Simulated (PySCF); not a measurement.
# B2H6NP: core binding energies at several levels of theory

How much do the core binding energies of B2H6NP (`BPBN`) depend on the level of theory, and what does each level cost?

Computed with PySCF 2.14.0, with density-fitted response routines of our own, on a single molecule in the gas phase. Atoms are numbered from 0 throughout.

## 1. Starting geometry

10 atoms, charge 0, multiplicity 1; geometry from: GFN2-xTB. The atoms were then displaced at random by about 0.01 Å, so the start is not that level's minimum.

Bonds of the start (Å): B0–P1 1.81, P1–B2 1.89, B2–N3 1.38, B0–H4 1.15, B0–H5 1.21, P1–H6 1.37, B2–H7 1.14, N3–H8 1.04, N3–H9 0.98.

## 2. Optimising the geometry at PBE0-D3(BJ)/def2-SVP

Job settings and geometry (Å):

```
{"job": {"xc": "PBE0", "basis": "def2-SVP", "d3": "d3bj", "grid": 1, "shake": 0.01, "kind": "geom"}, "charge": 0, "multiplicity": 1}
B      1.873430    -0.146240    -0.126950
P      0.553730    -0.926480     0.842620
B     -1.184660    -0.291140     0.476470
N     -1.351780     1.076060     0.403660
H      2.759070    -0.741560    -0.547310
H      1.827780     1.051440    -0.254800
H      0.559190    -2.268100     0.548340
H     -2.046690    -1.025710     0.364960
H     -2.286650     1.498290     0.265890
H     -0.652970     1.752520     0.521120
```

Run with:

```console
> OMP_NUM_THREADS=1 python probes_run.py task.json out
```

This one command runs all jobs of the session in turn.

The log of the run:

```text
step   0  E = -448.98587056  max force = 0.052232
step   1  E = -448.99146650  max force = 0.014602
step   2  E = -448.99318075  max force = 0.005483
step   3  E = -448.99363780  max force = 0.004648
step   4  E = -448.99378968  max force = 0.002547
step   5  E = -448.99394240  max force = 0.003079
step   6  E = -448.99404561  max force = 0.001262
step   7  E = -448.99412104  max force = 0.001283
step   8  E = -448.99416976  max force = 0.001003
step   9  E = -448.99420007  max force = 0.000453
step  10  E = -448.99420858  max force = 0.000159
optimisation converged
```

Wall time 30 s (1 thread of Arm Neoverse V1, shared host); peak memory 0.38 GiB.

Along the way:

```csv
step,energy from step 0 (eV),largest force component (eV/Å)
0,0.0000,2.6859
1,-0.1523,0.7509
2,-0.1989,0.2819
3,-0.2114,0.2390
4,-0.2155,0.1310
5,-0.2196,0.1583
6,-0.2225,0.0649
7,-0.2245,0.0660
8,-0.2258,0.0516
9,-0.2267,0.0233
10,-0.2269,0.0082
```

Close pairs (by a distance rule), those that changed most:

```csv
bond,before (Å),after (Å),change (Å)
B2–H7,1.138,1.208,+0.070
B0–H4,1.147,1.205,+0.058
P1–H6,1.374,1.411,+0.037
N3–H9,0.980,1.012,+0.033
N3–H8,1.035,1.011,-0.024
P1–B2,1.887,1.897,+0.010
B2–N3,1.379,1.389,+0.009
B0–P1,1.814,1.819,+0.005
```

The next job starts from the end point, and lists it.

```csv
at the end point,value
point group (found at 0.08 Å tolerance),C1
"rotational constants (GHz, main isotopes)","11.881, 3.603, 2.809"
dipole moment (D),2.31
```

## 3. Core holes by ΔSCF: SCAN, X2C

Job settings and geometry (Å):

```
{"job": {"kind": "xps"}, "charge": 0, "multiplicity": 1}
B      1.976754    -0.133141     0.051358
P      0.504966    -0.956729     0.732515
B     -1.230287    -0.255007     0.425469
N     -1.431454     1.102722     0.213959
H      2.997728    -0.748023    -0.128922
H      1.928867     1.063984    -0.113486
H      0.507979    -2.361870     0.609669
H     -2.168969    -1.013989     0.459807
H     -2.352741     1.497850     0.080466
H     -0.682499     1.782396     0.168846
```

Method: delta-SCF UKS SCAN, pcX-2 on the ionised atom, pcseg-1 elsewhere, spin-free X2C.

The log of the run:

```text
ground state, core basis on atom 0 (B), 121 functions
  cycle   1  E = -450.10820021  |g| = 3.99e-01
  cycle   2  E = -450.07404819  |g| = 5.43e-01
  cycle   3  E = -450.15005859  |g| = 1.04e-01
  cycle   4  E = -450.15342170  |g| = 2.10e-02
  cycle   5  E = -450.15354272  |g| = 8.65e-03
  cycle   6  E = -450.15356188  |g| = 4.57e-03
  cycle   7  E = -450.15356940  |g| = 1.39e-03
  cycle   8  E = -450.15357093  |g| = 2.34e-04
  E(ground) = -450.18183924 Eh
hole in B 1s of atom 0
  cycle   1  E = -442.54428537  |g| = 1.16e+00
  cycle   2  E = -440.86318085  |g| = 1.91e+00
  cycle   3  E = -442.76955351  |g| = 5.75e-01
  cycle   4  E = -442.91178638  |g| = 3.55e-01
  cycle   5  E = -442.98113149  |g| = 9.34e-02
  cycle   6  E = -442.98708618  |g| = 4.53e-02
  cycle   7  E = -442.98907408  |g| = 3.74e-02
  cycle   8  E = -442.99050317  |g| = 1.93e-02
  cycle   9  E = -442.99178450  |g| = 1.53e-02
  cycle  10  E = -442.99221558  |g| = 4.73e-03
  cycle  11  E = -442.99223111  |g| = 1.68e-03
  cycle  12  E = -442.99223417  |g| = 6.00e-04
  cycle  13  E = -442.99223516  |g| = 1.86e-04
  E(ion) = -443.02126266 Eh   <S^2> = 1.2013   hole on atom = 1.000   binding energy = 194.849 eV
ground state, core basis on atom 1 (P), 132 functions
  cycle   1  E = -450.27548462  |g| = 3.38e-01
  cycle   2  E = -450.27540834  |g| = 3.13e-02
  cycle   3  E = -450.27506570  |g| = 4.66e-02
  cycle   4  E = -450.27573581  |g| = 5.99e-03
  cycle   5  E = -450.27574022  |g| = 3.64e-03
  cycle   6  E = -450.27574661  |g| = 4.08e-04
  E(ground) = -450.27255573 Eh
hole in P 1s of atom 1
  cycle   1  E = -370.13314987  |g| = 4.72e+00
  cycle   2  E = -370.32034096  |g| = 2.17e+00
  cycle   3  E = -370.59829251  |g| = 1.04e+00
  cycle   4  E = -371.18235525  |g| = 4.17e-01
  cycle   5  E = -371.27102167  |g| = 1.92e-01
  cycle   6  E = -371.28867873  |g| = 6.02e-02
  cycle   7  E = -371.29002194  |g| = 2.61e-02
  cycle   8  E = -371.29041965  |g| = 5.11e-03
  cycle   9  E = -371.29043238  |g| = 1.85e-03
  cycle  10  E = -371.29043341  |g| = 2.96e-04
  E(ion) = -371.28709702 Eh   <S^2> = 0.7518   hole on atom = 1.000   binding energy = 2149.304 eV
hole in P 2p of atom 1
  cycle   1  E = -444.86416883  |g| = 1.38e+00
  cycle   2  E = -444.70061609  |g| = 1.23e+00
  cycle   3  E = -445.18282613  |g| = 3.54e-01
  cycle   4  E = -445.24136888  |g| = 1.86e-01
  cycle   5  E = -445.25685794  |g| = 6.21e-02
  cycle   6  E = -445.25887852  |g| = 1.53e-02
  cycle   7  E = -445.25897698  |g| = 8.73e-03
  cycle   8  E = -445.25902469  |g| = 1.74e-03
  cycle   9  E = -445.25902719  |g| = 8.83e-04
  cycle  10  E = -445.25902838  |g| = 3.13e-04
  E(ion) = -445.26693128 Eh   <S^2> = 0.7540   hole on atom = 1.002   binding energy = 136.210 eV
  2p3/2 = 135.867 eV   2p1/2 = 136.754 eV
ground state, core basis on atom 2 (B), 121 functions
  cycle   1  E = -450.15524008  |g| = 6.22e-02
  cycle   2  E = -450.15380140  |g| = 7.44e-02
  cycle   3  E = -450.15565003  |g| = 2.49e-02
  cycle   4  E = -450.15587926  |g| = 7.79e-03
  cycle   5  E = -450.15590335  |g| = 6.28e-04
  cycle   6  E = -450.15590474  |g| = 2.55e-04
  E(ground) = -450.18377756 Eh
hole in B 1s of atom 2
  cycle   1  E = -442.53510261  |g| = 1.17e+00
  cycle   2  E = -440.98343060  |g| = 1.84e+00
  cycle   3  E = -442.74822671  |g| = 5.26e-01
  cycle   4  E = -442.83680659  |g| = 4.45e-01
  cycle   5  E = -442.95485068  |g| = 9.59e-02
  cycle   6  E = -442.95813701  |g| = 4.69e-02
  cycle   7  E = -442.95971360  |g| = 1.05e-02
  cycle   8  E = -442.95984393  |g| = 6.61e-03
  cycle   9  E = -442.95990833  |g| = 4.04e-03
  cycle  10  E = -442.95994634  |g| = 2.10e-03
  cycle  11  E = -442.95995223  |g| = 6.65e-04
  cycle  12  E = -442.95995280  |g| = 4.79e-04
  E(ion) = -442.98875176 Eh   <S^2> = 0.8200   hole on atom = 1.000   binding energy = 195.787 eV
ground state, core basis on atom 3 (N), 121 functions
  cycle   1  E = -450.17516713  |g| = 7.22e-02
  cycle   2  E = -450.17513789  |g| = 1.40e-02
  cycle   3  E = -450.17503548  |g| = 2.21e-02
  cycle   4  E = -450.17520002  |g| = 2.33e-03
  cycle   5  E = -450.17519861  |g| = 2.54e-04
  E(ground) = -450.19971986 Eh
hole in N 1s of atom 3
  cycle   1  E = -434.57303283  |g| = 1.86e+00
  cycle   2  E = -433.73019197  |g| = 2.10e+00
  cycle   3  E = -435.13591067  |g| = 4.69e-01
  cycle   4  E = -435.12727416  |g| = 4.32e-01
  cycle   5  E = -435.27381545  |g| = 5.62e-02
  cycle   6  E = -435.27607199  |g| = 1.04e-02
  cycle   7  E = -435.27614015  |g| = 5.03e-03
  cycle   8  E = -435.27615834  |g| = 2.06e-03
  cycle   9  E = -435.27616121  |g| = 6.69e-04
  cycle  10  E = -435.27616143  |g| = 2.40e-04
  E(ion) = -435.29971596 Eh   <S^2> = 0.7640   hole on atom = 1.000   binding energy = 405.450 eV
```

It took 23 s on 1 thread of Arm Neoverse V1, shared host; peak memory 0.43 GiB.

The holes in one table. −ε is the ground-state orbital energy:

```csv
hole,stands for,environment,ΔSCF (eV; 2p as the shell's mean),−ε (eV),⟨S²⟩
B1s on B0,B0,"boron bonded to P, 2 H",194.85 (doubtful),180.1,1.201
P1s on P1,P1,"phosphorus bonded to 2 B, H",2149.30,2092.3,0.752
P2p on P1,P1,"phosphorus bonded to 2 B, H",136.16,125.4,0.754
B1s on B2,B2,"boron bonded to N, P, H",195.79,180.4,0.820
N1s on N3,N3,"nitrogen bonded to B, 2 H",405.45,386.4,0.764
```

Doubtful: the ion did not converge, its hole moved, or its ⟨S²⟩ is well above 0.75.

With the spin-orbit splitting: P1 2p3/2 135.87, 2p1/2 136.75 eV. The table gives each 2p level as the mean over the whole 2p shell (two parts 2p3/2, one part 2p1/2), which differs a little from the single hole in the log.

## 4. Core-electron binding energies: B3LYP, X2C

Same as in step 3 but for these lines:

```diff
@@ -1,2 +1,2 @@
-{"job": {"kind": "xps"}, "charge": 0, "multiplicity": 1}
+{"job": {"kind": "xps", "xc": "B3LYP"}, "charge": 0, "multiplicity": 1}
 B      1.976754    -0.133141     0.051358
```

With the program's defaults for keys left out, this is: delta-SCF UKS B3LYP, pcX-2 on the ionised atom, pcseg-1 elsewhere, spin-free X2C.

The log of the run:

```text
ground state, core basis on atom 0 (B), 121 functions
  cycle   1  E = -450.20335869  |g| = 3.41e-01
  cycle   2  E = -450.18987264  |g| = 4.31e-01
  cycle   3  E = -450.23444316  |g| = 7.19e-02
  cycle   4  E = -450.23581688  |g| = 1.76e-02
  cycle   5  E = -450.23590825  |g| = 3.87e-03
  cycle   6  E = -450.23591282  |g| = 8.77e-04
  cycle   7  E = -450.23591227  |g| = 4.12e-04
  E(ground) = -450.23573811 Eh
hole in B 1s of atom 0
  cycle   1  E = -442.61223715  |g| = 1.16e+00
  cycle   2  E = -441.35271509  |g| = 1.77e+00
  cycle   3  E = -442.90613264  |g| = 4.75e-01
  cycle   4  E = -443.00712986  |g| = 2.96e-01
  cycle   5  E = -443.05560050  |g| = 6.16e-02
  cycle   6  E = -443.05776902  |g| = 2.59e-02
  cycle   7  E = -443.05839900  |g| = 1.50e-02
  cycle   8  E = -443.05883244  |g| = 8.22e-03
  cycle   9  E = -443.05935473  |g| = 6.96e-03
  cycle  10  E = -443.05999719  |g| = 5.52e-03
  cycle  11  E = -443.06003471  |g| = 2.43e-03
  cycle  12  E = -443.06003917  |g| = 6.04e-04
  cycle  13  E = -443.06004230  |g| = 9.84e-05
  E(ion) = -443.05986705 Eh   <S^2> = 0.9905   hole on atom = 1.000   binding energy = 195.265 eV
ground state, core basis on atom 1 (P), 132 functions
  cycle   1  E = -450.33683190  |g| = 1.90e-01
  cycle   2  E = -450.33692278  |g| = 3.14e-02
  cycle   3  E = -450.33694116  |g| = 1.85e-02
  cycle   4  E = -450.33699218  |g| = 5.54e-03
  cycle   5  E = -450.33699984  |g| = 1.14e-03
  cycle   6  E = -450.33700021  |g| = 1.05e-04
  E(ground) = -450.33703154 Eh
hole in P 1s of atom 1
  cycle   1  E = -370.26666769  |g| = 4.76e+00
  cycle   2  E = -370.59493207  |g| = 2.10e+00
  cycle   3  E = -371.08513273  |g| = 7.77e-01
  cycle   4  E = -371.35623777  |g| = 3.29e-01
  cycle   5  E = -371.40888073  |g| = 1.34e-01
  cycle   6  E = -371.41697675  |g| = 2.30e-02
  cycle   7  E = -371.41719259  |g| = 1.09e-02
  cycle   8  E = -371.41726156  |g| = 8.91e-04
  cycle   9  E = -371.41726137  |g| = 4.14e-04
  E(ion) = -371.41724222 Eh   <S^2> = 0.7517   hole on atom = 1.000   binding energy = 2147.517 eV
hole in P 2p of atom 1
  cycle   1  E = -444.95166166  |g| = 1.37e+00
  cycle   2  E = -444.90901762  |g| = 1.13e+00
  cycle   3  E = -445.30811267  |g| = 2.31e-01
  cycle   4  E = -445.32972596  |g| = 1.37e-01
  cycle   5  E = -445.33791531  |g| = 3.76e-02
  cycle   6  E = -445.33863604  |g| = 5.17e-03
  cycle   7  E = -445.33865293  |g| = 1.50e-03
  cycle   8  E = -445.33865451  |g| = 4.70e-04
  E(ion) = -445.33866675 Eh   <S^2> = 0.7524   hole on atom = 1.002   binding energy = 136.012 eV
  2p3/2 = 135.681 eV   2p1/2 = 136.562 eV
ground state, core basis on atom 2 (B), 121 functions
  cycle   1  E = -450.23808368  |g| = 3.37e-02
  cycle   2  E = -450.23805566  |g| = 1.63e-02
  cycle   3  E = -450.23807645  |g| = 1.42e-02
  cycle   4  E = -450.23814751  |g| = 1.85e-03
  cycle   5  E = -450.23814768  |g| = 2.75e-04
  E(ground) = -450.23808537 Eh
hole in B 1s of atom 2
  cycle   1  E = -442.60257611  |g| = 1.17e+00
  cycle   2  E = -441.35134722  |g| = 1.74e+00
  cycle   3  E = -442.88250347  |g| = 4.57e-01
  cycle   4  E = -442.97133782  |g| = 3.31e-01
  cycle   5  E = -443.02923245  |g| = 9.06e-02
  cycle   6  E = -443.03271595  |g| = 2.09e-02
  cycle   7  E = -443.03301948  |g| = 3.57e-03
  cycle   8  E = -443.03303514  |g| = 1.58e-03
  cycle   9  E = -443.03304016  |g| = 9.63e-04
  cycle  10  E = -443.03304193  |g| = 4.97e-04
  E(ion) = -443.03297649 Eh   <S^2> = 0.7697   hole on atom = 1.000   binding energy = 196.061 eV
ground state, core basis on atom 3 (N), 121 functions
  cycle   1  E = -450.25412984  |g| = 5.34e-02
  cycle   2  E = -450.25405321  |g| = 2.54e-02
  cycle   3  E = -450.25405596  |g| = 2.53e-02
  cycle   4  E = -450.25418991  |g| = 1.51e-03
  cycle   5  E = -450.25419284  |g| = 2.03e-04
  E(ground) = -450.25402190 Eh
hole in N 1s of atom 3
  cycle   1  E = -434.66115782  |g| = 1.87e+00
  cycle   2  E = -434.11807835  |g| = 1.99e+00
  cycle   3  E = -435.29241289  |g| = 3.44e-01
  cycle   4  E = -435.31320293  |g| = 2.39e-01
  cycle   5  E = -435.35642239  |g| = 3.37e-02
  cycle   6  E = -435.35714459  |g| = 8.66e-03
  cycle   7  E = -435.35719626  |g| = 2.93e-03
  cycle   8  E = -435.35720293  |g| = 5.89e-04
  cycle   9  E = -435.35720313  |g| = 2.73e-04
  E(ion) = -435.35709857 Eh   <S^2> = 0.7582   hole on atom = 1.000   binding energy = 405.366 eV
```

Run time: 24 s. Hardware: 1 thread of Arm Neoverse V1, shared host; peak memory 0.47 GiB.

The holes in one table. −ε is the ground-state orbital energy:

```csv
hole,stands for,environment,ΔSCF (eV; 2p as the shell's mean),−ε (eV),⟨S²⟩
B1s on B0,B0,"boron bonded to P, 2 H",195.27 (doubtful),183.7,0.990
P1s on P1,P1,"phosphorus bonded to 2 B, H",2147.52,2101.7,0.752
P2p on P1,P1,"phosphorus bonded to 2 B, H",135.97,127.6,0.752
B1s on B2,B2,"boron bonded to N, P, H",196.06,184.1,0.770
N1s on N3,N3,"nitrogen bonded to B, 2 H",405.37,390.2,0.758
```

Doubtful: the ion did not converge, its hole moved, or its ⟨S²⟩ is well above 0.75.

With the spin-orbit splitting: P1 2p3/2 135.68, 2p1/2 136.56 eV. The table gives each 2p level as the mean over the whole 2p shell (two parts 2p3/2, one part 2p1/2), which differs a little from the single hole in the log.

## 5. X-ray photoelectron lines: PBE0, X2C

Same as in step 4 but for these lines:

```diff
@@ -1,2 +1,2 @@
-{"job": {"kind": "xps", "xc": "B3LYP"}, "charge": 0, "multiplicity": 1}
+{"job": {"kind": "xps", "xc": "PBE0"}, "charge": 0, "multiplicity": 1}
 B      1.976754    -0.133141     0.051358
```

Method: delta-SCF UKS PBE0, pcX-2 on the ionised atom, pcseg-1 elsewhere, spin-free X2C.

The log of the run:

```text
ground state, core basis on atom 0 (B), 121 functions
  cycle   1  E = -449.90373424  |g| = 2.98e-01
  cycle   2  E = -449.90225519  |g| = 3.30e-01
  cycle   3  E = -449.92848177  |g| = 5.91e-02
  cycle   4  E = -449.92936416  |g| = 1.64e-02
  cycle   5  E = -449.92944093  |g| = 3.02e-03
  cycle   6  E = -449.92944558  |g| = 6.28e-04
  cycle   7  E = -449.92944478  |g| = 2.06e-04
  E(ground) = -449.92928943 Eh
hole in B 1s of atom 0
  cycle   1  E = -442.32889740  |g| = 1.16e+00
  cycle   2  E = -441.27880970  |g| = 1.64e+00
  cycle   3  E = -442.62780006  |g| = 4.56e-01
  cycle   4  E = -442.73589499  |g| = 2.49e-01
  cycle   5  E = -442.77271410  |g| = 4.64e-02
  cycle   6  E = -442.77455010  |g| = 2.23e-02
  cycle   7  E = -442.77539225  |g| = 1.63e-02
  cycle   8  E = -442.77616551  |g| = 1.23e-02
  cycle   9  E = -442.77775391  |g| = 1.03e-02
  cycle  10  E = -442.77821184  |g| = 1.09e-02
  cycle  11  E = -442.77858692  |g| = 2.39e-03
  cycle  12  E = -442.77859785  |g| = 8.41e-04
  cycle  13  E = -442.77860374  |g| = 2.07e-04
  E(ion) = -442.77844316 Eh   <S^2> = 1.1263   hole on atom = 1.000   binding energy = 194.584 eV
ground state, core basis on atom 1 (P), 132 functions
  cycle   1  E = -450.03093717  |g| = 2.41e-01
  cycle   2  E = -450.03098831  |g| = 2.30e-02
  cycle   3  E = -450.03097510  |g| = 1.71e-02
  cycle   4  E = -450.03102930  |g| = 5.11e-03
  cycle   5  E = -450.03103747  |g| = 6.35e-04
  cycle   6  E = -450.03103798  |g| = 1.01e-04
  E(ground) = -450.03109650 Eh
hole in P 1s of atom 1
  cycle   1  E = -369.98621945  |g| = 4.76e+00
  cycle   2  E = -370.43422711  |g| = 1.97e+00
  cycle   3  E = -370.90186666  |g| = 6.61e-01
  cycle   4  E = -371.09572526  |g| = 2.72e-01
  cycle   5  E = -371.13173477  |g| = 1.02e-01
  cycle   6  E = -371.13641616  |g| = 1.46e-02
  cycle   7  E = -371.13650872  |g| = 7.18e-03
  cycle   8  E = -371.13653786  |g| = 6.32e-04
  cycle   9  E = -371.13653776  |g| = 3.22e-04
  E(ion) = -371.13654213 Eh   <S^2> = 0.7518   hole on atom = 1.000   binding energy = 2146.830 eV
hole in P 2p of atom 1
  cycle   1  E = -444.65432154  |g| = 1.37e+00
  cycle   2  E = -444.67804944  |g| = 1.05e+00
  cycle   3  E = -445.01727242  |g| = 2.02e-01
  cycle   4  E = -445.03446607  |g| = 1.15e-01
  cycle   5  E = -445.04025839  |g| = 3.02e-02
  cycle   6  E = -445.04072507  |g| = 3.80e-03
  cycle   7  E = -445.04073496  |g| = 1.39e-03
  cycle   8  E = -445.04073612  |g| = 4.31e-04
  E(ion) = -445.04076733 Eh   <S^2> = 0.7529   hole on atom = 1.002   binding energy = 135.794 eV
  2p3/2 = 135.466 eV   2p1/2 = 136.344 eV
ground state, core basis on atom 2 (B), 121 functions
  cycle   1  E = -449.93154978  |g| = 4.51e-02
  cycle   2  E = -449.93155062  |g| = 1.11e-02
  cycle   3  E = -449.93153906  |g| = 1.24e-02
  cycle   4  E = -449.93159043  |g| = 1.22e-03
  cycle   5  E = -449.93159182  |g| = 1.79e-04
  E(ground) = -449.93154683 Eh
hole in B 1s of atom 2
  cycle   1  E = -442.32035594  |g| = 1.17e+00
  cycle   2  E = -441.28017423  |g| = 1.63e+00
  cycle   3  E = -442.61523784  |g| = 4.31e-01
  cycle   4  E = -442.70717884  |g| = 2.71e-01
  cycle   5  E = -442.74579226  |g| = 8.56e-02
  cycle   6  E = -442.74900640  |g| = 1.60e-02
  cycle   7  E = -442.74920816  |g| = 3.74e-03
  cycle   8  E = -442.74923467  |g| = 2.09e-03
  cycle   9  E = -442.74924821  |g| = 1.26e-03
  cycle  10  E = -442.74925352  |g| = 6.23e-04
  cycle  11  E = -442.74925416  |g| = 2.20e-04
  E(ion) = -442.74920731 Eh   <S^2> = 0.7827   hole on atom = 1.000   binding energy = 195.441 eV
ground state, core basis on atom 3 (N), 121 functions
  cycle   1  E = -449.94788622  |g| = 7.25e-02
  cycle   2  E = -449.94784318  |g| = 2.04e-02
  cycle   3  E = -449.94778978  |g| = 2.60e-02
  cycle   4  E = -449.94793032  |g| = 5.32e-04
  cycle   5  E = -449.94792957  |g| = 1.35e-04
  E(ground) = -449.94779952 Eh
hole in N 1s of atom 3
  cycle   1  E = -434.37075049  |g| = 1.87e+00
  cycle   2  E = -433.99636164  |g| = 1.86e+00
  cycle   3  E = -435.01850096  |g| = 3.11e-01
  cycle   4  E = -435.04275750  |g| = 1.83e-01
  cycle   5  E = -435.06785626  |g| = 2.77e-02
  cycle   6  E = -435.06833518  |g| = 7.15e-03
  cycle   7  E = -435.06837293  |g| = 2.29e-03
  cycle   8  E = -435.06837619  |g| = 5.80e-04
  cycle   9  E = -435.06837643  |g| = 2.42e-04
  E(ion) = -435.06830361 Eh   <S^2> = 0.7600   hole on atom = 1.000   binding energy = 404.892 eV
```

Run time: 23 s. Hardware: 1 thread of Arm Neoverse V1, shared host; peak memory 0.47 GiB.

Binding energies by hole, beside the orbital energy of the ground state; the difference holds orbital relaxation and, for a density functional, its self-interaction error:

```csv
hole,stands for,environment,ΔSCF (eV; 2p as the shell's mean),−ε (eV),⟨S²⟩
B1s on B0,B0,"boron bonded to P, 2 H",194.58 (doubtful),184.7,1.126
P1s on P1,P1,"phosphorus bonded to 2 B, H",2146.83,2106.0,0.752
P2p on P1,P1,"phosphorus bonded to 2 B, H",135.76,128.6,0.753
B1s on B2,B2,"boron bonded to N, P, H",195.44,185.0,0.783
N1s on N3,N3,"nitrogen bonded to B, 2 H",404.89,392.0,0.760
```

Doubtful: the ion did not converge, its hole moved, or its ⟨S²⟩ is well above 0.75.

With the spin-orbit splitting: P1 2p3/2 135.47, 2p1/2 136.34 eV. The table gives each 2p level as the mean over the whole 2p shell (two parts 2p3/2, one part 2p1/2), which differs a little from the single hole in the log.

(Continued in part 2 of 3.)
